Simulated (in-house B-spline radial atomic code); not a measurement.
**Os²⁺ in a hard spherical wall**

Aim: energy and levels of Os²⁺ squeezed by an impenetrable sphere of shrinking radius. More than one configuration is followed.

Method: scalar-relativistic (spin-free one-electron X2C) Hartree-Fock, spin-polarised, average of configuration, Fermi nucleus, basis-set limit. Code: in-house B-spline radial atomic code version 1.

**1. Starting point**

* element: osmium (Z = 76)
* charge: +2
* electrons: 74
* configuration: [Xe] 4f14 5d6
* Hamiltonian: scalar-relativistic (X2C)
* nucleus: Fermi, rms radius 5.413 fm

The outer shells:

[Xe] 4f14 5d6
```
[Xe] core
4f [↑↓][↑↓][↑↓][↑↓][↑↓][↑↓][↑↓]
5d [↑↓][↑ ][↑ ][↑ ][↑ ]
```

Where spins are not typed, each open shell is filled with up spins first.

Settings of the run:

```ini
Z = 76
electrons = 74.0
configuration = [Xe] 4f14 5d6
hamiltonian = x2c
method = hf
spin_polarised = True
nucleus = fermi
rms_radius = 5.4126
mass_number = 192
atomic_mass = 191.961478765
speed_of_light = 137.035999084
```

This reference run was done before. Its total energy is -17249.357115 hartree, and its levels are (the highest eight at most):

```
orbital  occupation  energy (eV)  <r> (bohr)
  5s up           1      -127.21       1.031
5s down           1      -122.32       1.016
  4f up           7      -88.295      0.5537
4f down           7      -87.719      0.5482
  5p up           3      -83.126       1.185
5p down           3      -75.752       1.167
  5d up           5      -29.843       1.662
5d down           1      -25.818       1.725
```

**2. Wall at 5.35 bohr, configuration [Xe] 4f14 5d6**

The settings differ from step 1 so:

```diff
@@ -11 +11,2 @@
 speed_of_light = 137.035999084
+wall_radius = 5.35
```

Main fields of the result record, rounded:

```text
status: converged
scf [iteration, energy, orbital gradient]:
  - [1, -17248.357048, 0.603]
  - [2, -17249.2160337, 0.095]
  - [3, -17249.346352, 0.0199]
  - [4, -17249.3503941, 0.0108]
  - [5, -17249.3525262, 0.00172]
  - [6, -17249.3526805, 0.000529]
  - [7, -17249.3526887, 7.66e-05]
  - [8, -17249.3526891, 2e-05]
  - [9, -17249.3526892, 1.32e-05]
  - [10, -17249.3526892, 2.98e-06]
  - [11, -17249.3526892, 4.11e-07]
energy [hartree]: {"total": -17249.3526892, "kinetic": 19589.0797309, "nuclear": -43208.9408006, "coulomb": 6709.4828193, "exact_exchange": -338.974438837}
orbitals [hartree, bohr; first row names the columns]:
  - ["name", "occ", "eps", "<r>"]
  - ["1s up", 1.0, -2729.9596, 0.01691]
  - ["1s down", 1.0, -2729.9613, 0.01691]
  - ["2s up", 1.0, -481.26354, 0.074018]
  - ["2s down", 1.0, -481.24699, 0.074017]
  - ["2p up", 3.0, -420.51915, 0.066704]
  - ["2p down", 3.0, -420.50196, 0.066703]
  - ["3s up", 1.0, -114.84486, 0.19295]
  - ["3s down", 1.0, -114.84225, 0.19294]
  - ["3p up", 3.0, -96.621236, 0.19346]
  - ["3p down", 3.0, -96.617678, 0.19345]
  - ["3d up", 5.0, -75.470178, 0.1762]
  - ["3d down", 5.0, -75.456487, 0.17623]
  - ["4s up", 1.0, -25.983786, 0.43196]
  - ["4s down", 1.0, -25.965967, 0.43204]
  - ["4p up", 3.0, -19.877049, 0.4579]
  - ["4p down", 3.0, -19.858229, 0.45799]
  - ["4d up", 5.0, -12.008458, 0.48863]
  - ["4d down", 5.0, -11.977722, 0.48899]
  - ["5s up", 1.0, -4.6686909, 1.0311]
  - ["5s down", 1.0, -4.4888397, 1.0164]
  - ["5p up", 3.0, -3.0491689, 1.1856]
  - ["5p down", 3.0, -2.7778008, 1.1672]
  - ["4f up", 7.0, -3.2379738, 0.55377]
  - ["4f down", 7.0, -3.21681, 0.54824]
  - ["5d up", 5.0, -1.0919296, 1.6554]
  - ["5d down", 1.0, -0.94433585, 1.7094]
sum_r [bohr^k]: {"-1": 588.9595, "1": 39.19742, "2": 41.60181}
energy_minus_base [hartree]: 0.00442549297
```

Wall time 0.24 s (1 thread, shared host).

energy_minus_base is the energy less that of the reference run.

**3. Wall at 2.69 bohr, configuration [Xe] 4f14 5d6**

The settings differ from step 2 so:

```diff
@@ -11,2 +11,2 @@
 speed_of_light = 137.035999084
-wall_radius = 5.35
+wall_radius = 2.69
```

From the record:

```text
status: converged
scf [iteration, energy, orbital gradient]:
  - [1, -17246.7596861, 0.607]
  - [2, -17247.3524723, 0.174]
  - [3, -17247.9907513, 0.0211]
  - [4, -17247.9940794, 0.00653]
  - [5, -17247.9946377, 0.00152]
  - [6, -17247.9946575, 0.000161]
  - [7, -17247.9946582, 9.23e-05]
  - [8, -17247.9946583, 4.69e-05]
  - [9, -17247.9946583, 2.8e-06]
  - [10, -17247.9946583, 4.49e-07]
energy [hartree]: {"total": -17247.9946583, "kinetic": 19596.1703002, "nuclear": -43248.2322918, "coulomb": 6743.8815165, "exact_exchange": -339.814183197}
orbitals [hartree, bohr; first row names the columns]:
  - ["name", "occ", "eps", "<r>"]
  - ["1s up", 1.0, -2729.4385, 0.01691]
  - ["1s down", 1.0, -2729.4399, 0.01691]
  - ["2s up", 1.0, -480.74879, 0.074019]
  - ["2s down", 1.0, -480.72662, 0.074018]
  - ["2p up", 3.0, -420.00399, 0.066706]
  - ["2p down", 3.0, -419.98082, 0.066704]
  - ["3s up", 1.0, -114.34943, 0.19296]
  - ["3s down", 1.0, -114.34528, 0.19295]
  - ["3p up", 3.0, -96.125964, 0.19348]
  - ["3p down", 3.0, -96.120506, 0.19346]
  - ["3d up", 5.0, -74.974417, 0.17621]
  - ["3d down", 5.0, -74.9561, 0.17624]
  - ["4s up", 1.0, -25.505061, 0.432]
  - ["4s down", 1.0, -25.480078, 0.43211]
  - ["4p up", 3.0, -19.399979, 0.45798]
  - ["4p down", 3.0, -19.373758, 0.4581]
  - ["4d up", 5.0, -11.536508, 0.4888]
  - ["4d down", 5.0, -11.495298, 0.48927]
  - ["5s up", 1.0, -4.3062216, 1.0375]
  - ["5s down", 1.0, -4.0714537, 1.0229]
  - ["5p up", 3.0, -2.7191973, 1.1721]
  - ["5p down", 3.0, -2.3840721, 1.1597]
  - ["4f up", 7.0, -2.767508, 0.55791]
  - ["4f down", 7.0, -2.7387072, 0.55075]
  - ["5d up", 5.0, -0.66933261, 1.3991]
  - ["5d down", 1.0, -0.48925615, 1.4035]
sum_r [bohr^k]: {"-1": 589.4758, "1": 37.60894, "2": 35.06233}
energy_minus_base [hartree]: 1.36245635
```

It took 0.21 s on 1 thread, shared host.

**4. Wall at 5.35 bohr, configuration [Kr] 4d9 4f14 5s2 5p6 5d6 5f1**

Settings of the run:

```ini
Z = 76
electrons = 74.0
configuration = [Kr] 4d9 4f14 5s2 5p6 5d6 5f1
hamiltonian = x2c
method = hf
spin_polarised = True
nucleus = fermi
rms_radius = 5.4126
mass_number = 192
atomic_mass = 191.961478765
speed_of_light = 137.035999084
wall_radius = 5.35
```

From the record:

```text
status: converged
scf [iteration, energy, orbital gradient]:
  - [1, -17236.7593236, 0.599]
  - [2, -17237.8104479, 0.0669]
  - [3, -17237.904791, 0.023]
  - [4, -17237.9119306, 0.0117]
  - [5, -17237.9146927, 0.00181]
  - [6, -17237.9148701, 0.000775]
  - [7, -17237.9148836, 0.000105]
  - [8, -17237.9148842, 3.14e-05]
  - [9, -17237.9148842, 1.55e-05]
  - [10, -17237.9148842, 2.88e-06]
  - [11, -17237.9148842, 3.11e-07]
energy [hartree]: {"total": -17237.9148842, "kinetic": 19578.5667002, "nuclear": -43140.0761191, "coulomb": 6659.67470908, "exact_exchange": -336.080174302}
orbitals [hartree, bohr; first row names the columns]:
  - ["name", "occ", "eps", "<r>"]
  - ["1s up", 1.0, -2730.8849, 0.016911]
  - ["1s down", 1.0, -2730.8848, 0.016911]
  - ["2s up", 1.0, -482.2042, 0.074015]
  - ["2s down", 1.0, -482.12713, 0.074011]
  - ["2p up", 3.0, -421.46417, 0.066701]
  - ["2p down", 3.0, -421.38409, 0.066694]
  - ["3s up", 1.0, -115.66469, 0.19291]
  - ["3s down", 1.0, -115.63178, 0.19286]
  - ["3p up", 3.0, -97.444863, 0.19342]
  - ["3p down", 3.0, -97.405748, 0.19335]
  - ["3d up", 5.0, -76.318479, 0.17613]
  - ["3d down", 5.0, -76.233142, 0.17637]
  - ["4s up", 1.0, -26.744816, 0.43081]
  - ["4s down", 1.0, -26.521077, 0.43098]
  - ["4p up", 3.0, -20.619514, 0.45613]
  - ["4p down", 3.0, -20.356884, 0.45661]
  - ["4d up", 5.0, -12.73164, 0.48505]
  - ["4d down", 4.0, -12.574446, 0.4858]
  - ["4f up", 7.0, -3.9170839, 0.53869]
  - ["4f down", 7.0, -3.7536613, 0.53715]
  - ["5s up", 1.0, -5.0703132, 1.0107]
  - ["5s down", 1.0, -4.8444393, 0.99919]
  - ["5p up", 3.0, -3.3936837, 1.1514]
  - ["5p down", 3.0, -3.0793004, 1.1381]
  - ["5d up", 5.0, -1.322376, 1.5479]
  - ["5d down", 1.0, -1.1433901, 1.5833]
  - ["5f up", 1.0, -0.13277542, 3.0499]
sum_r [bohr^k]: {"-1": 588.0557, "1": 40.64115, "2": 47.8676}
energy_minus_base [hartree]: 11.4422304
```

Run time: 0.3 s. Hardware: 1 thread, shared host.

**5. Wall at 2.69 bohr, configuration [Kr] 4d9 4f14 5s2 5p6 5d6 5f1**

The settings differ from step 4 so:

```diff
@@ -11,2 +11,2 @@
 speed_of_light = 137.035999084
-wall_radius = 5.35
+wall_radius = 2.69
```

From the record:

```text
status: converged
scf [iteration, energy, orbital gradient]:
  - [1, -17235.1951582, 0.603]
  - [2, -17235.7002024, 0.0529]
  - [3, -17235.7737676, 0.0129]
  - [4, -17235.7753124, 0.00578]
  - [5, -17235.7757021, 0.0013]
  - [6, -17235.775716, 0.000155]
  - [7, -17235.7757164, 3.76e-05]
  - [8, -17235.7757164, 7.4e-06]
  - [9, -17235.7757164, 3.55e-06]
  - [10, -17235.7757164, 2.89e-07]
energy [hartree]: {"total": -17235.7757164, "kinetic": 19586.4216246, "nuclear": -43188.6454799, "coulomb": 6703.44088251, "exact_exchange": -336.992743618}
orbitals [hartree, bohr; first row names the columns]:
  - ["name", "occ", "eps", "<r>"]
  - ["1s up", 1.0, -2730.2406, 0.016911]
  - ["1s down", 1.0, -2730.2408, 0.016911]
  - ["2s up", 1.0, -481.55847, 0.074015]
  - ["2s down", 1.0, -481.47774, 0.074011]
  - ["2p up", 3.0, -420.81874, 0.066701]
  - ["2p down", 3.0, -420.73483, 0.066694]
  - ["3s up", 1.0, -115.03052, 0.19293]
  - ["3s down", 1.0, -114.99189, 0.19287]
  - ["3p up", 3.0, -96.811517, 0.19344]
  - ["3p down", 3.0, -96.765769, 0.19336]
  - ["3d up", 5.0, -75.685713, 0.17614]
  - ["3d down", 5.0, -75.591338, 0.17637]
  - ["4s up", 1.0, -26.132446, 0.43092]
  - ["4s down", 1.0, -25.898981, 0.43113]
  - ["4p up", 3.0, -20.009956, 0.45628]
  - ["4p down", 3.0, -19.737631, 0.45682]
  - ["4d up", 5.0, -12.128266, 0.48532]
  - ["4d down", 4.0, -11.958422, 0.48621]
  - ["4f up", 7.0, -3.3201608, 0.54214]
  - ["4f down", 7.0, -3.1412551, 0.53976]
  - ["5s up", 1.0, -4.5727967, 1.0198]
  - ["5s down", 1.0, -4.2957038, 1.006]
  - ["5p up", 3.0, -2.9367438, 1.1497]
  - ["5p down", 3.0, -2.555119, 1.1371]
  - ["5d up", 5.0, -0.82982384, 1.3742]
  - ["5d down", 1.0, -0.58830605, 1.3787]
  - ["5f up", 1.0, 1.0508664, 1.6207]
sum_r [bohr^k]: {"-1": 588.694, "1": 38.1935, "2": 36.44981}
energy_minus_base [hartree]: 13.5813982
```

It took 0.24 s on 1 thread, shared host.

**6. Wall at 5.35 bohr, configuration [Kr] 4d10 4f14 5s2 5p5 5d6 5f1**

Settings of the run:

```ini
Z = 76
electrons = 74.0
configuration = [Kr] 4d10 4f14 5s2 5p5 5d6 5f1
hamiltonian = x2c
method = hf
spin_polarised = True
nucleus = fermi
rms_radius = 5.4126
mass_number = 192
atomic_mass = 191.961478765
speed_of_light = 137.035999084
wall_radius = 5.35
```

From the record:

```text
status: converged
scf [iteration, energy, orbital gradient]:
  - [1, -17245.6198889, 0.602]
  - [2, -17246.7387738, 0.0589]
  - [3, -17246.7942618, 0.0243]
  - [4, -17246.8015899, 0.0126]
  - [5, -17246.8045712, 0.00183]
  - [6, -17246.8047624, 0.000845]
  - [7, -17246.8047758, 8.56e-05]
  - [8, -17246.8047763, 1.89e-05]
  - [9, -17246.8047763, 1.01e-05]
  - [10, -17246.8047763, 1.81e-06]
  - [11, -17246.8047763, 2.49e-07]
energy [hartree]: {"total": -17246.8047763, "kinetic": 19586.694157, "nuclear": -43183.0743496, "coulomb": 6687.63214241, "exact_exchange": -338.05672605}
orbitals [hartree, bohr; first row names the columns]:
  - ["name", "occ", "eps", "<r>"]
  - ["1s up", 1.0, -2730.2998, 0.01691]
  - ["1s down", 1.0, -2730.2922, 0.01691]
  - ["2s up", 1.0, -481.5812, 0.074017]
  - ["2s down", 1.0, -481.55713, 0.074016]
  - ["2p up", 3.0, -420.84015, 0.066703]
  - ["2p down", 3.0, -420.81075, 0.066702]
  - ["3s up", 1.0, -115.15079, 0.19294]
  - ["3s down", 1.0, -115.13904, 0.19293]
  - ["3p up", 3.0, -96.928047, 0.19346]
  - ["3p down", 3.0, -96.911496, 0.19346]
  - ["3d up", 5.0, -75.777783, 0.1762]
  - ["3d down", 5.0, -75.756401, 0.17622]
  - ["4s up", 1.0, -26.294957, 0.43193]
  - ["4s down", 1.0, -26.252193, 0.43211]
  - ["4p up", 3.0, -20.188609, 0.45788]
  - ["4p down", 3.0, -20.141186, 0.45844]
  - ["4d up", 5.0, -12.320839, 0.48856]
  - ["4d down", 5.0, -12.270314, 0.48847]
  - ["4f up", 7.0, -3.5462861, 0.55273]
  - ["4f down", 7.0, -3.5068041, 0.54519]
  - ["5s up", 1.0, -4.9750595, 1.0231]
  - ["5s down", 1.0, -4.5848922, 1.0081]
  - ["5p up", 3.0, -3.334839, 1.1672]
  - ["5p down", 2.0, -2.9501766, 1.1542]
  - ["5d up", 5.0, -1.3081092, 1.5703]
  - ["5d down", 1.0, -1.0623681, 1.6464]
  - ["5f up", 1.0, -0.13527757, 3.0479]
sum_r [bohr^k]: {"-1": 588.6198, "1": 40.46132, "2": 47.83398}
energy_minus_base [hartree]: 2.55233833
```

It took 0.28 s on 1 thread, shared host.

**7. Wall at 2.69 bohr, configuration [Kr] 4d10 4f14 5s2 5p5 5d6 5f1**

The settings differ from step 6 so:

```diff
@@ -11,2 +11,2 @@
 speed_of_light = 137.035999084
-wall_radius = 5.35
+wall_radius = 2.69
```

From the record:

```text
status: converged
scf [iteration, energy, orbital gradient]:
  - [1, -17243.5855233, 0.605]
  - [2, -17244.0926868, 0.155]
  - [3, -17244.5677448, 0.0188]
  - [4, -17244.5705609, 0.00586]
  - [5, -17244.5710837, 0.00162]
  - [6, -17244.5711035, 0.000181]
  - [7, -17244.5711044, 0.000124]
  - [8, -17244.5711046, 3.66e-05]
  - [9, -17244.5711046, 2.52e-06]
  - [10, -17244.5711046, 3.2e-07]
energy [hartree]: {"total": -17244.5711046, "kinetic": 19594.9116716, "nuclear": -43233.3220146, "coulomb": 6732.82353198, "exact_exchange": -338.984293613}
orbitals [hartree, bohr; first row names the columns]:
  - ["name", "occ", "eps", "<r>"]
  - ["1s up", 1.0, -2729.6333, 0.01691]
  - ["1s down", 1.0, -2729.6262, 0.01691]
  - ["2s up", 1.0, -480.91436, 0.074018]
  - ["2s down", 1.0, -480.88664, 0.074016]
  - ["2p up", 3.0, -420.1735, 0.066704]
  - ["2p down", 3.0, -420.14037, 0.066703]
  - ["3s up", 1.0, -114.49669, 0.19296]
  - ["3s down", 1.0, -114.4793, 0.19294]
  - ["3p up", 3.0, -96.274773, 0.19348]
  - ["3p down", 3.0, -96.251707, 0.19347]
  - ["3d up", 5.0, -75.125023, 0.17621]
  - ["3d down", 5.0, -75.094509, 0.17623]
  - ["4s up", 1.0, -25.663128, 0.43204]
  - ["4s down", 1.0, -25.610484, 0.43226]
  - ["4p up", 3.0, -19.559639, 0.45803]
  - ["4p down", 3.0, -19.502423, 0.45865]
  - ["4d up", 5.0, -11.698237, 0.48884]
  - ["4d down", 5.0, -11.634791, 0.48894]
  - ["4f up", 7.0, -2.9317398, 0.55714]
  - ["4f down", 7.0, -2.8755684, 0.54822]
  - ["5s up", 1.0, -4.4630691, 1.0328]
  - ["5s down", 1.0, -4.0218383, 1.0152]
  - ["5p up", 3.0, -2.8645319, 1.1644]
  - ["5p down", 2.0, -2.4124752, 1.1513]
  - ["5d up", 5.0, -0.79771211, 1.3875]
  - ["5d down", 1.0, -0.48186462, 1.3989]
  - ["5f up", 1.0, 1.0733683, 1.6229]
sum_r [bohr^k]: {"-1": 589.2802, "1": 37.93499, "2": 36.06848}
energy_minus_base [hartree]: 4.78601007
```

Run time: 0.25 s. Hardware: 1 thread, shared host.

**8. Results**

| configuration | radius (bohr) | energy above the free system (eV) | highest level (eV) |
| --- | --- | --- | --- |
| [Xe] 4f14 5d6 | 5.35 | 0.120 | -25.697 (5d down) |
| [Xe] 4f14 5d6 | 2.69 | 37.074 | -13.313 (5d down) |
| [Kr] 4d9 4f14 5s2 5p6 5d6 5f1 | 5.35 | 311.36 | -3.613 (5f up) |
| [Kr] 4d9 4f14 5s2 5p6 5d6 5f1 | 2.69 | 369.57 | 28.596 (5f up) |
| [Kr] 4d10 4f14 5s2 5p5 5d6 5f1 | 5.35 | 69.453 | -3.681 (5f up) |
| [Kr] 4d10 4f14 5s2 5p5 5d6 5f1 | 2.69 | 130.23 | 29.208 (5f up) |

What this shows: For [Xe] 4f14 5d6 the energy above the free reference is 0.120 eV at 5.35 bohr and 37.074 eV at 2.69 bohr. Of [Xe] 4f14 5d6 and [Kr] 4d9 4f14 5s2 5p6 5d6 5f1, the first stays lower at every radius that both share. At 2.69 bohr the lowest of all 3 is [Xe] 4f14 5d6. A hard wall is a crude model of an atom's surroundings.
